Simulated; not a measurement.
# 6 CH4 in a periodic box: molecular dynamics, part 3 of 3

The plan is to see how the packed molecules move, order and perhaps react. The start is relaxed first. Runs: 70 steps of 0.5 fs under a Langevin thermostat at 500 K; 90 steps of 0.5 fs under a Langevin thermostat at 500 K. The molecules were packed at random to 0.423 g/cm³.

DFT r2SCAN+D3(BJ), plane waves, PAW, scalar-relativistic, no spin polarisation. The steps go on from the part before.

## 11. Positions and forces

Extended XYZ, with forces in eV/Å:

```xyz
30
Lattice="7.230 0.000 0.000 0.000 7.230 0.000 0.000 0.000 7.230" Properties=species:S:1:pos:R:3:forces:R:3 pbc="T T T" time_fs=15.0 T=443 dE=0.1816
C     2.376    1.607   -0.185   -1.683    1.368    0.691
H     1.403    1.703    0.409    1.575   -0.598   -0.451
H     2.139    1.138   -1.111   -0.331   -0.077   -0.875
H     3.152    0.997    0.239    0.166    0.052    0.761
H     2.674    2.661   -0.343    0.262   -0.710   -0.076
C     3.144    4.318    2.743    1.605   -1.898    0.782
H     3.153    3.137    2.616   -0.542    2.652   -0.041
H     2.495    4.907    2.079   -0.388   -0.633    0.702
H     4.154    4.625    2.407   -0.272   -0.195    0.365
H     3.120    4.536    3.873   -0.444   -0.220   -1.944
C     3.767    0.211    3.927   -0.713    1.277   -0.015
H     4.334    0.633    4.745    0.170   -0.136    0.253
H     3.389   -0.769    4.144    0.354   -0.333   -0.068
H     4.337    0.332    3.015    0.194   -0.544   -0.154
H     2.884    0.849    3.803    0.133   -0.062    0.060
C     6.173    4.823    5.088    2.210    2.881    0.468
H     5.212    5.060    5.407   -1.718    0.010    0.636
H     6.713    5.845    5.090   -0.650   -1.465   -0.153
H     6.181    4.457    4.110   -0.013   -0.669   -1.320
H     6.715    4.217    5.777    0.141   -0.669    0.392
C     6.892    6.317    1.264    1.690   -1.061    0.590
H     7.481    5.991    2.237   -1.058    1.151   -1.977
H     5.888    5.942    1.390   -0.420    0.282    0.030
H     7.321    5.723    0.419   -0.185    0.571    0.665
H     6.937    7.399    0.988   -0.040   -1.010    0.633
C     0.181    1.952    3.455   -2.347    0.844   -1.526
H    -0.524    2.206    4.225   -0.128   -0.168    0.529
H    -0.083    2.639    2.615    0.304   -0.613    0.371
H     0.067    0.937    3.141   -0.078   -0.515   -0.126
H     1.146    2.151    3.739    2.206    0.490    0.797
30
Lattice="7.230 0.000 0.000 0.000 7.230 0.000 0.000 0.000 7.230" Properties=species:S:1:pos:R:3:forces:R:3 pbc="T T T" time_fs=30.0 T=368 dE=0.1274
C     2.308    1.488   -0.308    1.074    0.049    0.130
H     1.455    1.457    0.305   -1.158    0.273    0.753
H     2.186    0.764   -1.094    0.151    0.065   -0.434
H     3.148    1.233    0.315    0.356   -0.607    0.271
H     2.568    2.491   -0.610   -0.464    0.259   -0.610
C     3.133    4.336    2.708   -0.315    2.225    3.382
H     2.934    3.382    2.434   -0.037   -3.086   -1.052
H     2.177    4.840    2.520    0.421    0.382    0.173
H     3.952    4.793    2.179    0.156    0.030   -0.060
H     3.320    4.312    3.885   -0.297    0.196   -2.574
C     3.790    0.215    3.979   -1.354    0.103   -0.649
H     4.364    0.575    4.813    0.391    0.162    0.051
H     3.598   -0.848    4.064   -0.373    0.091    0.542
H     4.269    0.261    3.017    0.717    0.521   -0.213
H     2.845    0.806    3.874    0.770   -0.741    0.284
C     6.149    4.973    5.171   -2.013   -2.249   -0.355
H     5.183    4.862    5.781    1.279    0.690   -0.924
H     6.539    5.954    5.112    0.318    0.969    0.422
H     5.908    4.660    4.109    0.317    0.141    1.285
H     6.823    4.238    5.637    0.120    0.473   -0.438
C     6.848    6.378    1.228   -3.323    0.276   -0.507
H     7.496    6.566    1.986    2.329   -0.280    2.075
H     5.853    6.194    1.730    0.966   -0.051   -0.742
H     7.097    5.624    0.518    0.320   -0.494   -0.191
H     6.771    7.341    0.763   -0.277    0.386   -0.727
C     0.198    1.971    3.481    1.883   -1.986    0.364
H    -0.429    1.987    4.364   -0.371    0.183   -0.245
H    -0.001    2.675    2.724   -0.585    1.204   -0.501
H     0.137    0.974    2.955    0.105    0.997    0.965
H     1.257    2.129    3.838   -1.108   -0.183   -0.473
30
Lattice="7.230 0.000 0.000 0.000 7.230 0.000 0.000 0.000 7.230" Properties=species:S:1:pos:R:3:forces:R:3 pbc="T T T" time_fs=45.0 T=410 dE=0.0271
C     2.290    1.366   -0.389   -0.881   -0.009    0.215
H     1.316    1.352    0.154    0.636   -0.229   -0.639
H     2.374    0.606   -1.153   -0.287   -0.806    0.435
H     3.075    1.234    0.376   -0.077    0.558   -0.713
H     2.286    2.236   -1.052    0.547    0.517    0.857
C     3.047    4.190    2.727   -1.358   -0.957   -4.368
H     2.948    3.229    2.088   -0.247    1.579    1.320
H     2.136    4.715    2.924   -0.826   -0.117   -0.181
H     3.648    4.850    2.134    0.506    0.428   -0.226
H     3.489    4.017    3.603    1.920   -0.959    3.382
C     3.816    0.209    3.978    1.500    0.516    0.224
H     4.366    0.799    4.717    0.136   -0.171   -0.018
H     3.774   -0.811    4.345   -0.173    0.027   -0.275
H     4.369    0.324    3.033   -0.322   -0.352    0.284
H     2.878    0.697    3.922   -1.083    0.032   -0.323
C     6.071    5.033    5.209    2.878    1.068   -0.391
H     5.356    5.003    5.991   -0.635   -0.675    0.562
H     6.547    6.051    5.338   -0.768   -0.696   -0.688
H     5.674    4.876    4.203   -0.003    0.193    0.348
H     6.994    4.396    5.343   -1.417    0.101    0.144
C     6.762    6.461    1.238    2.951    0.300   -0.164
H     7.740    6.720    1.839   -2.246   -0.216   -0.974
H     5.920    6.211    1.834   -0.427   -0.349    0.670
H     7.095    5.651    0.589   -0.329   -0.384    0.219
H     6.492    7.236    0.531    0.085    0.513    0.233
C     0.272    2.090    3.544   -0.344    0.169    1.239
H    -0.439    1.997    4.390    0.458    0.046   -0.423
H    -0.038    2.914    2.929   -0.175    0.166   -0.446
H     0.311    1.159    3.024   -0.125   -0.394   -0.488
H     1.262    2.307    3.921    0.104    0.100    0.184
```

Reading of run 2. Against a set 500 K the second half averages 414 K with a spread of 31 K (in equilibrium 30 atoms would scatter by about 75 K, over a far longer run). Over the second half H atoms stand 0.6 Å (root mean square) from where they began, and the farthest move is 1.1 Å.

## 12. Outcome

What follows sums up all 3 parts.

```
                                    quantity                                    value
                     relaxation of the start                  3 moves, 0.528 eV lower
                               run 1: length                       70 steps of 0.5 fs
     run 1: temperature, first and last step                            483 and 323 K
             run 1: temperature, second half            mean 404 K, from 274 to 481 K
        run 1: potential energy, second half  +26 meV/atom from this run's first step
run 1: mean square displacement, second half                      H 0.154, C 0.057 Å²
                               run 2: length                       90 steps of 0.5 fs
     run 2: temperature, first and last step                            483 and 410 K
             run 2: temperature, second half            mean 414 K, from 342 to 468 K
        run 2: potential energy, second half   -0 meV/atom from this run's first step
run 2: mean square displacement, second half                      H 0.364, C 0.057 Å²
```

**Reading.** Mean temperatures of the second halves: 404 K, 414 K. In the last run: over the second half H atoms stand 0.6 Å (root mean square) from where they began, and the farthest move is 1.1 Å. A run of 45 fs with 30 atoms shows the motion but fixes no equilibrium value. The nuclei move classically, without zero-point motion, which matters most for hydrogen. Accuracy level and mesh were kept low to afford the steps.

Wall times with 30 atoms in the input: r2SCAN-D3(BJ) relaxation, 61 s; r2SCAN-D3(BJ) dynamics run (2 runs), 12 to 16 min each. They ran on one thread of Arm Neoverse V2. Launch command: `dft run input.yaml --threads 1 --pin off --max-ram 3072MiB --backend cpu --events-out ev --progress --plain --runs-dir out`. Each time covers all that its run computed. The hosts were shared with other jobs. The program was a development build.
